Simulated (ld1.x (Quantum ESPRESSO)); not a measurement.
# Pseudopotential generation for titanium: PAW, PBE, part 2 of 2

Aim: build the potential from the settings below, then test how well it stands in for the atom: other configurations, scattering, ghost states and the plane-wave cutoff that it needs.

ld1.x (Quantum ESPRESSO) 7.5; PBE, scalar-relativistic. The steps go on from the part before.

### 3 Configuration tests

Input file Ti.test.in:

```
 &input
   title='Ti', zed=22., rel=1, dft='PBE', iswitch=2,
   config='[Ar] 3d2 4s0 4p0'
 /
 &test
   file_pseudo='Ti.UPF', nconf=8,
   configts(1)='3s2 3p6 3d2 4s0 4p0',
   configts(2)='3s2 3p6 3d2 4s2 4p0',
   configts(3)='3s2 3p6 3d2 4s1 4p0',
   configts(4)='3s2 3p6 3d1 4s0 4p0',
   configts(5)='3s2 3p6 3d2 4s0 4p1',
   configts(6)='3s2 3p6 3d3 4s0 4p0',
   configts(7)='3s2 3p6 3d2.5 4s1.5 4p0',
   configts(8)='3s2 3p6 3d3 4s1 4p0'
 /
```

Launch:

```console
$ ld1.x < Ti.test.in > Ti.test.out
```

Ti.test.out, the pseudopotential blocks, each with the warnings that came before it:

```text
     ---------------------- Testing the pseudopotential ----------------------

     Ti
     scalar relativistic calculation

     atomic number is 22.00   valence charge is 12.00
     dft =SLA  PW   PBX  PBC   lsd =0 sic =0 latt =0  beta=0.20 tr2=1.0E-14
     mesh =1177 r(mesh) = 100.37945 xmin = -7.00 dx = 0.01250

     n l     nl             e AE (Ry)        e PS (Ry)    De AE-PS (Ry)
     1 0     3S   1( 2.00)       -5.77330       -5.77330       -0.00000
     2 1     3P   1( 6.00)       -4.02515       -4.02515       -0.00000
     3 2     3D   1( 2.00)       -1.44648       -1.44648        0.00000
     2 0     4S   1( 0.00)       -1.24186       -1.24186       -0.00000
     3 1     4P   1( 0.00)       -0.91224       -0.91224       -0.00000

     eps = 9.7E-17  iter =  6

     Etot =   -1705.593615 Ry,    -852.796807 Ha,  -23205.783316 eV
     Etotps =  -181.673683 Ry,     -90.836842 Ha,   -2471.796381 eV

     Ekin =     135.275205 Ry,      67.637603 Ha,    1840.512932 eV
     Encl =    -314.069904 Ry,    -157.034952 Ha,   -4273.138730 eV
     Ehrt =      80.307561 Ry,      40.153780 Ha,    1092.640024 eV
     Ecxc =     -83.186545 Ry,     -41.593273 Ha,   -1131.810608 eV
     (Ecc =     -24.069482 Ry,     -12.034741 Ha,    -327.481984 eV)

     ---------------------- End of pseudopotential test ----------------------

     ---------------------- Testing the pseudopotential ----------------------

     Ti
     [...]
     n l     nl             e AE (Ry)        e PS (Ry)    De AE-PS (Ry)
     1 0     3S   1( 2.00)       -4.60347       -4.64116        0.03770  !
     2 1     3P   1( 6.00)       -2.85621       -2.83677       -0.01944  !
     3 2     3D   1( 2.00)       -0.31302       -0.30251       -0.01051  !
     2 0     4S   1( 2.00)       -0.32830       -0.33123        0.00293
     3 1     4P   1( 0.00)       -0.10777       -0.10635       -0.00142

     eps = 7.8E-16  iter = 24

     Etot =   -1707.131133 Ry,    -853.565567 Ha,  -23226.702321 eV
     Etotps =  -183.215782 Ry,     -91.607891 Ha,   -2492.777709 eV
     dEtot_ae =      -1.537519 Ry
     dEtot_ps =      -1.542099 Ry,   Delta E=       0.004581 Ry

     [...]
     ---------------------- End of pseudopotential test ----------------------

     ---------------------- Testing the pseudopotential ----------------------

     Ti
     [...]
     n l     nl             e AE (Ry)        e PS (Ry)    De AE-PS (Ry)
     1 0     3S   1( 2.00)       -5.13888       -5.15898        0.02010  !
     2 1     3P   1( 6.00)       -3.39209       -3.38232       -0.00977  !
     3 2     3D   1( 2.00)       -0.83550       -0.83032       -0.00518  !
     2 0     4S   1( 1.00)       -0.76075       -0.76339        0.00264
     3 1     4P   1( 0.00)       -0.48549       -0.48521       -0.00028

     eps = 2.9E-16  iter = 20

     Etot =   -1706.591160 Ry,    -853.295580 Ha,  -23219.355615 eV
     Etotps =  -182.672805 Ry,     -91.336403 Ha,   -2485.390131 eV
     dEtot_ae =      -0.997546 Ry
     dEtot_ps =      -0.999122 Ry,   Delta E=       0.001577 Ry

     [...]
     ---------------------- End of pseudopotential test ----------------------

     Warning: n=2, l=1 expected 0 nodes, found 1
     Warning: n=3, l=1 expected 1 nodes, found 0
     ---------------------- Testing the pseudopotential ----------------------

     Ti
     [...]
     n l     nl             e AE (Ry)        e PS (Ry)    De AE-PS (Ry)
     1 0     3S   1( 2.00)       -6.98557       -7.03835        0.05278  !
     2 1     3P   1( 6.00)       -5.21266       -5.18823       -0.02443  !
     3 2     3D   1( 1.00)       -2.54976       -2.53244       -0.01733  !
     2 0     4S   1( 0.00)       -1.94362       -1.95908        0.01546  !
     3 1     4P   1( 0.00)       -1.53584       -1.53584        0.00000

     eps = 4.1E-15  iter = 20

     Etot =   -1703.612957 Ry,    -851.806479 Ha,  -23178.835094 eV
     Etotps =  -179.698962 Ry,     -89.849481 Ha,   -2444.928934 eV
     dEtot_ae =       1.980658 Ry
     dEtot_ps =       1.974721 Ry,   Delta E=       0.005937 Ry

     [...]
     ---------------------- End of pseudopotential test ----------------------

     ---------------------- Testing the pseudopotential ----------------------

     Ti
     [...]
     n l     nl             e AE (Ry)        e PS (Ry)    De AE-PS (Ry)
     1 0     3S   1( 2.00)       -5.22927       -5.23139        0.00212
     2 1     3P   1( 6.00)       -3.48181       -3.48041       -0.00140
     3 2     3D   1( 2.00)       -0.91683       -0.91608       -0.00075
     2 0     4S   1( 0.00)       -0.81019       -0.81045        0.00026
     3 1     4P   1( 1.00)       -0.53050       -0.53040       -0.00010

     eps = 4.4E-16  iter = 24

     Etot =   -1706.313609 Ry,    -853.156804 Ha,  -23215.579331 eV
     Etotps =  -182.393696 Ry,     -91.196848 Ha,   -2481.592652 eV
     dEtot_ae =      -0.719994 Ry
     dEtot_ps =      -0.720013 Ry,   Delta E=       0.000019 Ry

     [...]
     ---------------------- End of pseudopotential test ----------------------

     ---------------------- Testing the pseudopotential ----------------------

     Ti
     [...]
     n l     nl             e AE (Ry)        e PS (Ry)    De AE-PS (Ry)
     1 0     3S   1( 2.00)       -4.81513       -4.79710       -0.01803  !
     2 1     3P   1( 6.00)       -3.08246       -3.08613        0.00367
     3 2     3D   1( 3.00)       -0.58982       -0.59056        0.00074
     2 0     4S   1( 0.00)       -0.66089       -0.65903       -0.00186
     3 1     4P   1( 0.00)       -0.41316       -0.41241       -0.00075

     eps = 8.8E-16  iter = 18

     Etot =   -1706.587642 Ry,    -853.293821 Ha,  -23219.307744 eV
     Etotps =  -182.668504 Ry,     -91.334252 Ha,   -2485.331604 eV
     dEtot_ae =      -0.994027 Ry
     dEtot_ps =      -0.994821 Ry,   Delta E=       0.000793 Ry

     [...]
     ---------------------- End of pseudopotential test ----------------------

     ---------------------- Testing the pseudopotential ----------------------

     Ti
     [...]
     n l     nl             e AE (Ry)        e PS (Ry)    De AE-PS (Ry)
     1 0     3S   1( 2.00)       -4.46411       -4.47720        0.01310  !
     2 1     3P   1( 6.00)       -2.72338       -2.71821       -0.00517  !
     3 2     3D   1( 2.50)       -0.21215       -0.21013       -0.00202
     2 0     4S   1( 1.50)       -0.29708       -0.29838        0.00130
     3 1     4P   1( 0.00)       -0.09238       -0.09202       -0.00037

     eps = 5.3E-15  iter = 25

     Etot =   -1707.105206 Ry,    -853.552603 Ha,  -23226.349556 eV
     Etotps =  -183.186080 Ry,     -91.593040 Ha,   -2492.373592 eV
     dEtot_ae =      -1.511591 Ry
     dEtot_ps =      -1.512397 Ry,   Delta E=       0.000806 Ry

     [...]
     ---------------------- End of pseudopotential test ----------------------

     ---------------------- Testing the pseudopotential ----------------------

     Ti
     [...]
     n l     nl             e AE (Ry)        e PS (Ry)    De AE-PS (Ry)
     1 0     3S   1( 2.00)       -4.36009       -4.35793       -0.00216
     2 1     3P   1( 6.00)       -2.62424       -2.62428        0.00004
     3 2     3D   1( 3.00)       -0.14076       -0.14084        0.00008
     2 0     4S   1( 1.00)       -0.27407       -0.27417        0.00010
     3 1     4P   1( 0.00)       -0.08211       -0.08188       -0.00023

     eps = 6.1E-15  iter = 18

     Etot =   -1707.049855 Ry,    -853.524927 Ha,  -23225.596471 eV
     Etotps =  -183.130004 Ry,     -91.565002 Ha,   -2491.610634 eV
     dEtot_ae =      -1.456240 Ry
     dEtot_ps =      -1.456321 Ry,   Delta E=       0.000081 Ry

     [...]
     ---------------------- End of pseudopotential test ----------------------
```

Excitation and ionisation energies from 3s2 3p6 3d2 4s0 4p0, with the error of the potential. A star marks tests that logged a warning.

```tsv
valence configuration	charge	ΔE all-electron (eV)	error AE − PS (meV)
3s2 3p6 3d2 4s2 4p0	0	-20.919	+62
3s2 3p6 3d2 4s1 4p0	+1	-13.572	+21
3s2 3p6 3d1 4s0 4p0 *	+3	26.948	+81
3s2 3p6 3d2 4s0 4p1	+1	-9.796	+0.3
3s2 3p6 3d3 4s0 4p0	+1	-13.524	+11
3s2 3p6 3d2.5 4s1.5 4p0	0	-20.566	+11
3s2 3p6 3d3 4s1 4p0	0	-19.813	+1.1
```

### 4 Does it scatter like the atom?

Taken from the files of the generation run. The phase is arctan(r·u′/u) with u = r·R, unwrapped, with energies in Ry. A pole is an energy at which the radial function vanishes at the test radius. The pseudo phase is shifted by a multiple of π to meet the all-electron one at the reference energy. Levels narrower than the energy grid can be missing from the poles. The last column is the largest difference on the grid between −1 and +1 Ry.

```tsv
channel	radius (bohr)	reference (Ry)	poles AE	poles PS	window around the reference with phases within 0.05 rad (Ry)	largest difference near zero (rad)
s	2.44	-1.24	-5.72, 2.05	-5.72, 2.02	the whole range	0.001
p	2.44	-0.91	-3.92, 3.03	-3.92, 2.61	below 2.6	0.036
d	2.44	-1.45	-1.10, 4.39	-1.10, 4.32	the whole range	0.011
```

Phases (rad) along the scan:

```tsv
E (Ry)	p AE	p PS	d AE	d PS
-8.00	1.404	1.407	1.415	1.415
-7.52	1.397	1.400	1.409	1.409
-7.04	1.388	1.391	1.403	1.403
-6.56	1.377	1.381	1.395	1.395
-6.08	1.365	1.369	1.387	1.387
-5.60	1.347	1.352	1.377	1.377
-5.12	1.321	1.326	1.366	1.366
-4.64	1.266	1.272	1.351	1.351
-4.16	0.570	0.588	1.334	1.334
-3.68	-1.716	-1.713	1.311	1.311
-3.20	-1.798	-1.795	1.278	1.278
-2.72	-1.851	-1.847	1.224	1.224
-2.24	-1.909	-1.905	1.112	1.112
-1.76	-1.990	-1.987	0.597	0.597
-1.28	-2.124	-2.123	-1.406	-1.406
-0.80	-2.395	-2.395	-1.713	-1.713
-0.32	-3.023	-3.010	-1.850	-1.850
0.16	-3.853	-3.817	-1.998	-2.000
0.64	-4.272	-4.239	-2.263	-2.268
1.12	-4.460	-4.431	-2.919	-2.939
1.60	-4.562	-4.539	-3.862	-3.882
2.08	-4.628	-4.614	-4.294	-4.305
2.56	-4.675	-4.698	-4.475	-4.482
3.04	-4.713	-7.313	-4.573	-4.579
3.52	-4.746	-7.758	-4.635	-4.641
4.00	-4.777	-7.806	-4.681	-4.686
4.48	-4.808	-7.832	-4.719	-4.724
4.96	-4.844	-7.852	-4.753	-4.758
```

### 5 Plane-wave convergence, by spherical Bessel functions

A separate test, outside the generator: the pseudo-atom's Hamiltonian at the reference potential is diagonalised in spherical Bessel functions j_l(qr) that vanish at 20 bohr, with q² up to the cutoff.

All-electron valence levels (Ry): 3s -5.7733, 4s -1.2419, 3p -4.0252, 4p -0.9122, 3d -1.4465. The lowest levels of each channel (Ry) by cutoff; the last column sums, over occupied levels, occupation times the distance from the level at 400 Ry. A positive value at high cutoff is not a bound level.

```tsv
cutoff (Ry)	s #1	s #2	p #1	p #2	d #1	f #1	Σ f·Δε (mRy)
8	-5.5220	-1.1638	-3.8851	-0.9053	-0.8889	-0.2845	2457.7
10	-5.6363	-1.1883	-3.9785	-0.9106	-1.0464	-0.2846	1353.9
12	-5.7028	-1.2047	-4.0120	-0.9119	-1.2266	-0.2847	659.6
18	-5.7643	-1.2271	-4.0245	-0.9122	-1.4334	-0.2847	47.8
21	-5.7703	-1.2322	-4.0246	-0.9122	-1.4440	-0.2847	14.2
25	-5.7724	-1.2359	-4.0250	-0.9122	-1.4459	-0.2848	3.9
30	-5.7730	-1.2394	-4.0251	-0.9122	-1.4461	-0.2848	1.8
40	-5.7731	-1.2417	-4.0251	-0.9123	-1.4464	-0.2848	0.6
45	-5.7732	-1.2418	-4.0251	-0.9123	-1.4465	-0.2848	0.4
50	-5.7733	-1.2418	-4.0252	-0.9123	-1.4465	-0.2848	0.2
400	-5.7733	-1.2419	-4.0252	-0.9123	-1.4465	-0.2848	0.0
```

The sum stays within 10 mRy from 25 Ry and within 1 mRy from 40 Ry. The sum leaves out empty levels, which can need more. Ghost test: no level below the all-electron spectrum of its channel (s, p, d, f tested).

### 6 Results

The summary covers parts 1 to 2.

```
                                                quantity                                                          value
               cutoffs for 10 and 1 mRy, occupied levels                                                25 Ry and 40 Ry
                                            bound ghosts                                                     none found
                            largest test error (AE − PS)  +81 meV, for 3s2 3p6 3d1 4s0 4p0 (this test logged a warning)
largest phase difference near zero energy, channels read                                                      0.036 rad
         lowest eigenvalue of the overlap (Bessel basis)                                                      0.245 (s)
```

By total energies transferability is fair: the largest error is 81 meV on 26.9 eV, for 3s2 3p6 3d1 4s0 4p0. The potential is soft on the atom at that tolerance: the looser tolerance needs 25 Ry. The Bessel-basis test finds no level below the valence levels. Of the channels read, p scatters worst near zero energy, by up to 0.04 rad. These are tests on the free atom; a crystal test is still owed.

Cost: the run behind this needed 3.9 s of wall time on one thread of Intel Xeon Platinum 8488C. The machine was shared with other jobs.
